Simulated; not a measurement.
# AlP2: a trial structure relaxed

Aim: relax AlP2 from this start, VAu2 type (Cmcm, No. 63), and see where it ends.

Method: DFT PBE, scalar-relativistic, plane waves, PAW.

### 1 The starting structure

Symmetry: Cmcm, No. 63, orthorhombic system. Conventional cell: a = 8.544 Å, b = 4.845 Å, c = 4.718 Å, α = 90.00°, β = 90.00°, γ = 90.00°. Around Al (site symmetry m2m) lie 10 P at 2.79 to 2.82 Å and 2 Al at 3.18 Å. P (site symmetry m) has 5 P at 2.74 to 2.91 Å and 5 Al at 2.79 to 2.82 Å as nearest neighbours.

As a file:

```xyz
6
Lattice="4.2721 -2.4226 0.0000 4.2721 2.4226 0.0000 0.0000 0.0000 4.7184" Properties=species:S:1:pos:R:3 pbc="T T T"
Al    4.2721   -1.3567    3.5388
Al    4.2721    1.3567    1.1796
P     5.7246   -1.0660    1.1796
P     2.8196   -1.0660    1.1796
P     5.7246    1.0660    3.5388
P     2.8196    1.0660    3.5388
```

This is candidate A: VAu2 type (Cmcm, No. 63).

### 2 Quick check of gap, pressure and forces (candidate A)

The input, input.yaml:

```yaml
crystal:
  lattice:
    - [4.2721223937, -2.4226489877, 0.0]
    - [4.2721223937, 2.4226489877, 0.0]
    - [0.0, 0.0, 4.7183733299]
  atoms:
    - { symbol: Al, position: [0.78, 0.22, 0.75] }
    - { symbol: Al, position: [0.22, 0.78, 0.25] }
    - { symbol: P, position: [0.89, 0.45, 0.25] }
    - { symbol: P, position: [0.55, 0.11, 0.25] }
    - { symbol: P, position: [0.45, 0.89, 0.75] }
    - { symbol: P, position: [0.11, 0.55, 0.75] }
basis:
  ecutwfc: 420
kpoints:
  mp_grid: { grid: [4, 4, 4] }
hamiltonian:
  xc: pbe
scf:
  occupations: { method: gaussian, width: 0.1 }
  lower_state_search: "off"
output:
  forces: true
  stress: true
  eigenvalues: true
```

Started as:

```bash
$ dft run input.yaml --threads 1 --pin off --max-ram 2560MiB --backend cpu --events-out ev --progress --plain --runs-dir out
```

Log, cut to the lines that bear on the results:

```text
[...]
SCF converged after 6 iterations
Free energy (F): -4095.655576 eV
[...]
E sigma→0 (E₀):  -4095.652233 eV
Entropy (-TS):   -0.006685 eV (-1.114 meV/atom)
Fermi energy:    9.042768 eV
[...]
--- Forces (eV/Å), atoms counted from 1 ---
  atom   1  Al    -0.00000000     0.00632228     0.00000000
  atom   2  Al     0.00000000    -0.00632228     0.00000000
  atom   3  P     -0.49560334    -0.27770783     0.00000000
  atom   4  P      0.49560334    -0.27770783     0.00000000
  atom   5  P     -0.49560334     0.27770783     0.00000000
  atom   6  P      0.49560334     0.27770783     0.00000000
[...]
--- Stress (GPa, compression-positive) ---
       -8.009145       0.000000      -0.000000
        0.000000      -4.973071      -0.000000
       -0.000000      -0.000000      -9.016681
  P = ⅓ Tr σ = -7.3330 GPa (-73.330 kbar)
--- Band table (eV; the first three rows and the last of 21) ---
  k-point 0: bands = ["-5.3897", "-0.9568", "-0.0756", "1.1883", "2.3745", "3.4388", "3.4997", "4.3725", "5.1296", "7.0819", "7.1622", "7.2402", "8.2226", "9.0179", "9.0536", "9.3373", "9.7324", "10.0850", "11.0434"]
[...]
```

It took 3.9 s on 1 thread of Intel Xeon Platinum 8259CL at 2.50GHz (Skylake/Cascade Lake), shared host; peak memory 0.4 GiB.

From the probe: pressure -7.3 GPa, largest force 0.57 eV/Å, gap on this mesh none (metal). With stress or forces this large, a rough relaxation on a coarse mesh goes ahead of the careful one.

### 3 Coarse relaxation (candidate A)

Changes to input.yaml since step 2:

```diff
@@ -25 +25,6 @@
   eigenvalues: true
+relax:
+  adjacent_minimum: "off"
+  f_tol: 0.04
+  max_steps: 70
+  cell: { stress_tol: 0.4 }
```

Started as:

```bash
$ dft run input.yaml --threads 1 --pin off --max-ram 2560MiB --backend cpu --events-out ev --progress --plain --runs-dir out
```

Log:

```text
Warning: RAYON_NUM_THREADS=1 ignored (pool sized by the plan → 1); use --threads N
Engine: dft, x86_64-unknown-linux-gnu
Pseudopotentials: kind: paw
Pseudopotential: Al, paw, valence charge 3, recommended cutoff 420 eV (normal), Al.paw
Pseudopotential: P, paw, valence charge 5, recommended cutoff 420 eV (normal), P.paw
Functional definition: PBE
  parameter kappa = 0.804
  parameter beta = 0.06672455060314922
  exchange = pbe_x(kappa = kappa, mu = beta*pi^2/3)
  correlation = pbe_c(beta = beta)
Crystal: 6 atoms, lattice volume = 97.669 Å³
Basis set: ecut = 420 eV, 1905 PW (Γ), exchange–correlation on 72×72×64 points (8 copies of the dense FFT grid, shifted against one another)
Bands: 19, of which v1, the nominal top of the filled ones, is band 13 counted from 1 (12 counted from 0)
Symmetry: 8 space group operations
Space group: Cmcm (ITA 63), of the structure as read, at distance tolerance 4.6e-5 Å
k-points: 21 of 64
Non-local potential: Al, projectors of the file, l = 0: 2, l = 1: 2, l = 2: 1
Non-local potential: P, projectors of the file, l = 0: 2, l = 1: 2, l = 2: 2
PAW form: soft (Blöchl's): semilocal exchange-correlation on the pseudo side does not see the compensation charge
PAW one-centre angular grid: Al, 110 points (default); XC on 64 Gauss nodes
PAW one-centre angular grid: P, 110 points (default); XC on 64 Gauss nodes
Initial density: superposition of atomic densities (neutral atoms: chi_scale 0, normalization atom), corrected by the library's trained network
Initial wavefunctions: pseudopotential atomic-orbital guess
Functional: x = pbe(κ = 0.804, μ = 0.2195149727645171), c = pbe(β = 0.06672455060314922)
SCF iter   1: F=—  HF=-4095.657660 eV  |F-HF|=—  |Δ(HF+E_count)|=         —  Δρ=2.55e-3  dr2=1.05e-2  ethr=1.77e-3  ⟨swp⟩=8.2  Hψ=2663  notcnv=0
preconditioner: auto → Kerker (q_TF=auto, 2.188 Å⁻¹)  [metal: Δε(μ)=0.047 eV  Ē_g=7.754 eV  σ=0.100 eV  W_gap=0.26  n_scr=20 (ndim 8)  ℏωp=19.2 eV  f_vac=0.000  D(μ)=1.38/eV (n_scr^D=8)]
SCF iter   2: F=—  HF=-4095.656356 eV  |F-HF|=—  |Δ(HF+E_count)|=   1.30e-3  Δρ=1.47e-3  dr2=3.61e-3  ethr=4.03e-5  ⟨swp⟩=2.0  Hψ=682  notcnv=0
SCF iter   3: F=—  HF=-4095.655534 eV  |F-HF|=—  |Δ(HF+E_count)|=   8.21e-4  Δρ=2.08e-4  dr2=3.98e-5  ethr=1.39e-5  ⟨swp⟩=2.1  Hψ=587  notcnv=0
SCF iter   4: F=—  HF=-4095.655576 eV  |F-HF|=—  |Δ(HF+E_count)|=   4.18e-5  Δρ=3.97e-5  dr2=1.51e-6  ethr=1.53e-7  ⟨swp⟩=2.4  Hψ=628  notcnv=0
iter 5 did not close the SCF: its close was put off for the readings that it lacked (scf_convergence_deferred on its scf_iter line)
SCF iter   5: F=-4095.655576 eV  HF=-4095.655576 eV  |F-HF|=4.62e-9  |Δ(HF+E_count)|=   2.45e-7  Δρ=6.90e-6  dr2=3.83e-8  ethr=5.80e-9  ⟨swp⟩=2.2  Hψ=634  notcnv=0
SCF iter   6: F=-4095.655576 eV  HF=-4095.655576 eV  |F-HF|=4.34e-10  |Δ(HF+E_count)|=  9.42e-10  Δρ=1.13e-6  dr2=1.45e-9  ethr=1.47e-10  ⟨swp⟩=7.0  Hψ=2201  notcnv=0
SCF 1 converged in 6 iterations: F = -4095.655576 eV  dr2 = 1.45e-9
relax step   1: F+E_penalty+E_count = -4095.65557607 eV  Δ(F+E_penalty+E_count) = +0.000e0 eV  max|allowed force component| = 4.956e-1 eV/Å  Δτ_max = 0.0000 Å  P = -7.333 GPa  Ω = 97.669 Å³  (6 SCF iters, dr2 threshold 1.00e-7 eV, accepted)
Crystal: 6 atoms, lattice volume = 87.458 Å³
Basis set: ecut = 420 eV, 1701 PW (Γ), exchange–correlation on 72×72×64 points (8 copies of the dense FFT grid, shifted against one another)
Initial density: handed on by an earlier stage of this run
Initial wavefunctions: those handed on with the density
iter 1 solved again at ethr=1.93e-4 eV; its pass at ethr=3.10e-3 eV (dr2=5.01e-2 eV) is discarded
SCF iter   1: F=—  HF=-4096.103853 eV  |F-HF|=—  |Δ(HF+E_count)|=         —  Δρ=6.32e-3  dr2=5.08e-2  ethr=1.93e-4  ⟨swp⟩=1.1  Hψ=2869  notcnv=0
preconditioner: auto → Kerker (q_TF=auto, 2.229 Å⁻¹)  [metal: Δε(μ)=0.067 eV  Ē_g=8.388 eV  σ=0.100 eV  W_gap=0.36  n_scr=20 (ndim 8)  ℏωp=20.2 eV  f_vac=0.000  D(μ)=2.62/eV (n_scr^D=20)]
SCF iter   2: F=—  HF=-4096.093414 eV  |F-HF|=—  |Δ(HF+E_count)|=   1.04e-2  Δρ=3.87e-3  dr2=1.78e-2  ethr=1.93e-4  ⟨swp⟩=1.0  Hψ=399  notcnv=0
SCF iter   3: F=—  HF=-4096.088752 eV  |F-HF|=—  |Δ(HF+E_count)|=   4.66e-3  Δρ=5.12e-4  dr2=1.80e-4  ethr=6.86e-5  ⟨swp⟩=2.8  Hψ=643  notcnv=0
SCF iter   4: F=—  HF=-4096.088795 eV  |F-HF|=—  |Δ(HF+E_count)|=   4.27e-5  Δρ=4.85e-5  dr2=2.43e-6  ethr=6.94e-7  ⟨swp⟩=2.1  Hψ=656  notcnv=0
SCF iter   5: F=-4096.088794 eV  HF=-4096.088794 eV  |F-HF|=1.40e-9  |Δ(HF+E_count)|=   1.27e-7  Δρ=1.33e-5  dr2=1.31e-7  ethr=2.31e-9  ⟨swp⟩=7.0  Hψ=2183  notcnv=0
SCF 2 converged in 5 iterations: F = -4096.088794 eV  dr2 = 1.31e-7
relax step   2: F+E_penalty+E_count = -4096.08879439 eV  Δ(F+E_penalty+E_count) = -4.332e-1 eV  max|allowed force component| = 4.931e-1 eV/Å  Δτ_max = 0.1225 Å  P = +1.357 GPa  Ω = 87.458 Å³  energy of the carried Pulay correction = +2.356e-3 eV  (5 SCF iters, dr2 threshold 6.00e-7 eV, accepted)
Crystal: 6 atoms, lattice volume = 86.798 Å³
iter 1 solved again at ethr=1.31e-4 eV; its pass at ethr=3.10e-3 eV (dr2=3.39e-2 eV) is discarded
SCF iter   1: F=—  HF=-4096.264961 eV  |F-HF|=—  |Δ(HF+E_count)|=         —  Δρ=6.04e-3  dr2=3.60e-2  ethr=1.31e-4  ⟨swp⟩=1.1  Hψ=2905  notcnv=0
preconditioner: auto → Resta (q_TF=auto, 2.232 Å⁻¹)  ε∞=6.7  [insulator: Δε(μ)=0.150 eV  Ē_g=8.504 eV  σ=0.100 eV  W_gap=0.54  n_scr=20 (ndim 8)  ℏωp=20.3 eV  f_vac=0.000  D(μ)=1.93/eV (n_scr^D=8)  ε∞_Penn≈6.7]
SCF iter   2: F=—  HF=-4096.259093 eV  |F-HF|=—  |Δ(HF+E_count)|=   5.87e-3  Δρ=3.54e-3  dr2=1.05e-2  ethr=1.31e-4  ⟨swp⟩=1.0  Hψ=399  notcnv=0
SCF iter   3: F=—  HF=-4096.257354 eV  |F-HF|=—  |Δ(HF+E_count)|=   1.74e-3  Δρ=3.95e-4  dr2=9.04e-5  ethr=4.03e-5  ⟨swp⟩=2.5  Hψ=650  notcnv=0
SCF iter   4: F=—  HF=-4096.257422 eV  |F-HF|=—  |Δ(HF+E_count)|=   6.79e-5  Δρ=2.90e-5  dr2=4.87e-7  ethr=2.31e-9  ⟨swp⟩=5.9  Hψ=2509  notcnv=0
SCF iter   5: F=-4096.257422 eV  HF=-4096.257422 eV  |F-HF|=4.61e-9  |Δ(HF+E_count)|=   3.04e-8  Δρ=4.35e-6  dr2=1.68e-8  ethr=1.87e-9  ⟨swp⟩=2.0  Hψ=1435  notcnv=0
SCF 3 converged in 5 iterations: F = -4096.257422 eV  dr2 = 1.68e-8
relax step   3: F+E_penalty+E_count = -4096.25742240 eV  Δ(F+E_penalty+E_count) = -1.686e-1 eV  max|allowed force component| = 5.578e-1 eV/Å  Δτ_max = 0.1103 Å  P = +4.764 GPa  Ω = 86.798 Å³  energy of the carried Pulay correction = +2.518e-3 eV  (5 SCF iters, dr2 threshold 6.00e-7 eV, accepted)
[... from here on, the SCF cycles and remarks between the steps are left out ...]
relax step   4: F+E_penalty+E_count = -4096.54474460 eV  Δ(F+E_penalty+E_count) = -2.873e-1 eV  max|allowed force component| = 7.533e-1 eV/Å  Δτ_max = 0.1962 Å  P = +10.194 GPa  Ω = 90.762 Å³  energy of the carried Pulay correction = +1.566e-3 eV  (5 SCF iters, dr2 threshold 6.00e-7 eV, accepted)
relax step   5: F+E_penalty+E_count = -4096.98227102 eV  Δ(F+E_penalty+E_count) = -4.375e-1 eV  max|allowed force component| = 1.759e-1 eV/Å  Δτ_max = 0.0156 Å  P = +2.454 GPa  Ω = 97.086 Å³  energy of the carried Pulay correction = +1.278e-4 eV  (5 SCF iters, dr2 threshold 6.00e-7 eV, accepted)
relax step   6: F+E_penalty+E_count = -4097.17483146 eV  Δ(F+E_penalty+E_count) = -1.926e-1 eV  max|allowed force component| = 1.027e-1 eV/Å  Δτ_max = 0.0492 Å  P = +1.972 GPa  Ω = 100.072 Å³  energy of the carried Pulay correction = -5.192e-4 eV  (5 SCF iters, dr2 threshold 6.00e-7 eV, accepted)
relax step   7: F+E_penalty+E_count = -4097.23047919 eV  Δ(F+E_penalty+E_count) = -5.565e-2 eV  max|allowed force component| = 5.656e-1 eV/Å  Δτ_max = 0.0809 Å  P = +1.552 GPa  Ω = 106.623 Å³  energy of the carried Pulay correction = -1.872e-3 eV  (6 SCF iters, dr2 threshold 6.00e-7 eV, accepted)
relax step   8: F+E_penalty+E_count = -4097.26992806 eV  Δ(F+E_penalty+E_count) = -3.945e-2 eV  max|allowed force component| = 2.907e-1 eV/Å  Δτ_max = 0.0675 Å  P = -0.910 GPa  Ω = 108.654 Å³  energy of the carried Pulay correction = -2.275e-3 eV  (6 SCF iters, dr2 threshold 6.00e-7 eV, accepted)
relax step   9: F+E_penalty+E_count = -4097.30383941 eV  Δ(F+E_penalty+E_count) = -3.391e-2 eV  max|allowed force component| = 1.091e-1 eV/Å  Δτ_max = 0.0562 Å  P = +0.002 GPa  Ω = 110.869 Å³  energy of the carried Pulay correction = -2.704e-3 eV  (5 SCF iters, dr2 threshold 6.00e-7 eV, accepted)
relax step  10: F+E_penalty+E_count = -4097.30701536 eV  Δ(F+E_penalty+E_count) = -3.176e-3 eV  max|allowed force component| = 1.427e-2 eV/Å  Δτ_max = 0.0190 Å  P = +0.065 GPa  Ω = 108.945 Å³  energy of the carried Pulay correction = -2.331e-3 eV  (4 SCF iters, dr2 threshold 6.00e-7 eV, accepted)
relax step  11: F+E_penalty+E_count = -4097.33265867 eV  Δ(F+E_penalty+E_count) = -2.564e-2 eV  max|allowed force component| = 1.627e-2 eV/Å  Δτ_max = 0.0000 Å  P = +0.338 GPa  Ω = 108.945 Å³  stress off target by 7.66e-1 GPa  SCF on the basis re-selected at this cell (its energy is not comparable with the rows above)  (5 SCF iters)
relax step  12: F+E_penalty+E_count = -4097.33958453 eV  Δ(F+E_penalty+E_count) = -6.926e-3 eV  max|allowed force component| = 2.804e-3 eV/Å  Δτ_max = 0.0198 Å  P = +0.141 GPa  Ω = 111.256 Å³  energy of the carried Pulay correction = -4.893e-4 eV  (4 SCF iters, dr2 threshold 6.00e-7 eV, accepted)
iter 1 solved again at ethr=1.20e-6 eV; its pass at ethr=3.10e-3 eV (dr2=3.13e-4 eV) is discarded
SCF iter   1: F=—  HF=-4097.340165 eV  |F-HF|=—  |Δ(HF+E_count)|=         —  Δρ=2.49e-5  dr2=3.08e-7  ethr=1.20e-6  ⟨swp⟩=3.2  Hψ=3754  notcnv=0
eigensolver tolerance schedule: the retry pair's looser diagonalisation over-reported the residual by 1017.04 of it (diagonalisation noise at 0.65 of the residual, at the tolerance the schedule requests for it); recorded, not acted on — ethr = c·dr2/N_el stays at c = 1.0e-1
preconditioner: auto → Resta (q_TF=auto, 2.141 Å⁻¹)  ε∞=5.8  [insulator: Δε(μ)=0.203 eV  Ē_g=8.235 eV  σ=0.100 eV  W_gap=0.60  n_scr=20 (ndim 8)  ℏωp=18.0 eV  f_vac=0.000  D(μ)=2.74/eV (n_scr^D=20)  ε∞_Penn≈5.8]
SCF iter   2: F=—  HF=-4097.340144 eV  |F-HF|=—  |Δ(HF+E_count)|=   2.12e-5  Δρ=1.24e-5  dr2=4.07e-8  ethr=1.18e-9  ⟨swp⟩=2.6  Hψ=713  notcnv=0
SCF iter   3: F=—  HF=-4097.340144 eV  |F-HF|=—  |Δ(HF+E_count)|=   2.56e-7  Δρ=4.06e-6  dr2=5.48e-9  ethr=1.57e-10  ⟨swp⟩=2.2  Hψ=651  notcnv=0
SCF iter   4: F=-4097.340144 eV  HF=-4097.340144 eV  |F-HF|=2.86e-10  |Δ(HF+E_count)|=   2.94e-8  Δρ=4.63e-7  dr2=2.54e-10  ethr=1.48e-11  ⟨swp⟩=8.2  Hψ=1979  notcnv=0
SCF 13 converged in 4 iterations: F = -4097.340144 eV  dr2 = 2.54e-10
relax step  13: F+E_penalty+E_count = -4097.34014429 eV  Δ(F+E_penalty+E_count) = -5.598e-4 eV  max|allowed force component| = 2.976e-3 eV/Å  Δτ_max = 0.0000 Å  P = +0.143 GPa  Ω = 111.256 Å³  stress off target by 2.06e-1 GPa  SCF on the basis re-selected at this cell (its energy is not comparable with the rows above)  (4 SCF iters)
basis re-selected at this cell: Δ(F+E_penalty+E_count) = -5.598e-4 eV, ΔP = +0.002 GPa vs the last step (what re-selecting the basis moved, of the pressure what is left beyond the Pulay correction that the steps carried, after the strain that the cell walked since its last selection, with what the two solves' SCF thresholds leave and, on support functions, any second-order correction that the steps lacked; it is no measure of the basis error at this ecutwfc). This SCF's stress stands 2.06e-1 GPa from its target on what of the cell is left free (relax.cell.stress_tol is 4.00e-1 GPa) and its largest allowed force component is 2.98e-3 eV/Å (relax.f_tol is 4.00e-2 eV/Å): within both
SCF converged after 4 iterations
Free energy (F): -4097.340144 eV
Harris-Foulkes:  -4097.340144 eV  (|F-HF|=2.86e-10)
Internal energy: -4097.326468 eV  (E = F + TS)
E sigma→0 (E₀):  -4097.333306 eV
Entropy (-TS):   -0.013676 eV (-2.279 meV/atom)
Fermi energy:    7.038070 eV
--- Per-component energies (eV) ---
  E_band       = 34.692925
  E_kinetic    = 324.729715
  E_local      = -287.463496  (includes V_loc(G=0)·N_el)
  E_nonlocal   = 155.711913
  E_hartree    = 89.229678
  E_xc         = -324.224374
  E_vxc        = -299.534618  (∫ρ·V_xc dr)
  E_paw        = -3211.728567  (= ΣΔE_a)
  E_vpaw       = -37.210073  (= ΣTr[D̂ρ^β])
  E_aug_tail   = 0.000010  (compensation charges beyond the density's cutoff)
  E_ewald      = -843.581347
  E_smearing   = -0.013676  (= −TS)
  E_closure    = 0.000000  (closes the sum)
  Σ components = -4097.340144   (vs F -4097.340144, Δ=0.00e0)
--- Forces (eV/Å), atoms counted from 1 ---
  atom   1  Al     0.00000000     0.00280455     0.00000000
  atom   2  Al     0.00000000    -0.00280455    -0.00000000
  atom   3  P     -0.00297627     0.00036856     0.00000000
  atom   4  P      0.00297627     0.00036856    -0.00000000
  atom   5  P     -0.00297627    -0.00036856     0.00000000
  atom   6  P      0.00297627    -0.00036856    -0.00000000
  max |Σ_I F_I| component: 4.34e-19 eV/Å
--- Stress (GPa, compression-positive) ---
        0.205610      -0.000000      -0.000000
       -0.000000       0.148859      -0.000000
       -0.000000      -0.000000       0.073467
  P = ⅓ Tr σ = 0.1426 GPa (1.426 kbar)
--- Band table (eV; the first three rows and the last of 21) ---
  k-point 0: bands = ["-7.3964", "-4.5500", "-2.1600", "0.0034", "0.6755", "0.9422", "1.6729", "3.9547", "4.3873", "5.0245", "5.0751", "5.0957", "5.3544", "7.5294", "8.1674", "8.2216", "8.2828", "9.7922", "9.8246"]
  k-point 1: bands = ["-7.0795", "-5.1065", "-1.8857", "-0.3406", "0.7456", "1.2982", "1.9451", "3.5049", "3.9065", "4.1196", "4.7370", "4.9948", "5.7964", "6.7834", "7.2111", "9.7276", "9.9404", "11.1147", "11.4197"]
  k-point 2: bands = ["-6.2063", "-6.2063", "-1.1577", "-1.1577", "1.5728", "1.5728", "2.3392", "2.3392", "3.0322", "3.0322", "5.3948", "5.3948", "5.7471", "5.7471", "9.1414", "9.1414", "11.7122", "11.7122", "12.5861"]
  k-point 20: bands = ["-6.0335", "-6.0335", "-2.0724", "-2.0724", "1.5487", "1.5487", "2.1111", "2.1111", "4.7884", "4.7884", "6.1142", "6.1142", "6.6719", "6.6719", "9.2097", "9.2097", "9.3286", "9.3286", "12.1572"]
--- Relaxed structure (11 steps of the walk, 11 accepted, 2 SCFs on fresh bases) ---
  F+E_penalty+E_count = -4097.34014429 eV   max|allowed force component| = 2.976e-3 eV/Å   (the final SCF, on the basis selected at the relaxed cell)
  cell:  # Å, volume = 111.2565 Å³
    - [5.086709681188372, -2.330356432544149, -6.375968544645307e-35]
    - [5.086709681188372, 2.330356432544149, 3.2796743651757786e-33]
    - [1.77591892948167e-33, 3.255851370716395e-33, 4.6928430823706915]
  atoms:
    - { symbol: Al, position: [0.750176872032208, 0.24982312796779205, 0.75] }
    - { symbol: Al, position: [0.24982312796779205, 0.750176872032208, 0.25] }
    - { symbol: P, position: [0.8593356618738488, 0.35952166083596593, 0.25] }
    - { symbol: P, position: [0.6404783391640341, 0.1406643381261511, 0.25] }
    - { symbol: P, position: [0.35952166083596593, 0.8593356618738488, 0.75] }
    - { symbol: P, position: [0.1406643381261511, 0.6404783391640341, 0.75] }
```

It took 53 s on 1 thread of Intel Xeon Platinum 8259CL at 2.50GHz (Skylake/Cascade Lake), shared host; peak memory 0.43 GiB.

Relaxation path:

```csv
step,energy from step 1 (eV/cell),largest force component (eV/Å),pressure (GPa),volume (Å³)
1,0.0000,0.4956,-7.33,97.67
2,-0.4332,0.4931,1.36,87.46
3,-0.6018,0.5578,4.76,86.80
4,-0.8892,0.7533,10.19,90.76
5,-1.3267,0.1759,2.45,97.09
6,-1.5193,0.1027,1.97,100.07
7,-1.5749,0.5656,1.55,106.62
8,-1.6144,0.2907,-0.91,108.65
9,-1.6483,0.1091,0.00,110.87
10,-1.6514,0.0143,0.07,108.94
11,-1.6771,0.0163,0.34,108.94
12,-1.6840,0.0028,0.14,111.26
13,-1.6846,0.0030,0.14,111.26
```

Step 1 is the start. Steps 11, 13 each repeat the geometry before them on a plane-wave basis chosen anew, so the energy can jump there without any move.

Lengths and angles in the start's conventional setting:

|  | before | after | change |
| --- | --- | --- | --- |
| a (Å) | 8.544 | 10.173 | +19.1 % |
| b (Å) | 4.845 | 4.661 | -3.8 % |
| c (Å) | 4.718 | 4.693 | -0.5 % |
| volume (Å³/atom) | 16.28 | 18.54 | +13.9 % |
| shortest distance (Å) | 2.742 | 2.227 | -18.8 % |
| space group (0.01 Å) | Cmcm | Fmmm | changed |

The end holds layers, chains or molecules that no bond joins, and this functional has no dispersion term, so the space between them comes out too large.

The run keeps the 8 symmetry operations of the start, so it could not have lowered the symmetry.

(Part 1 of 2 ends here.)
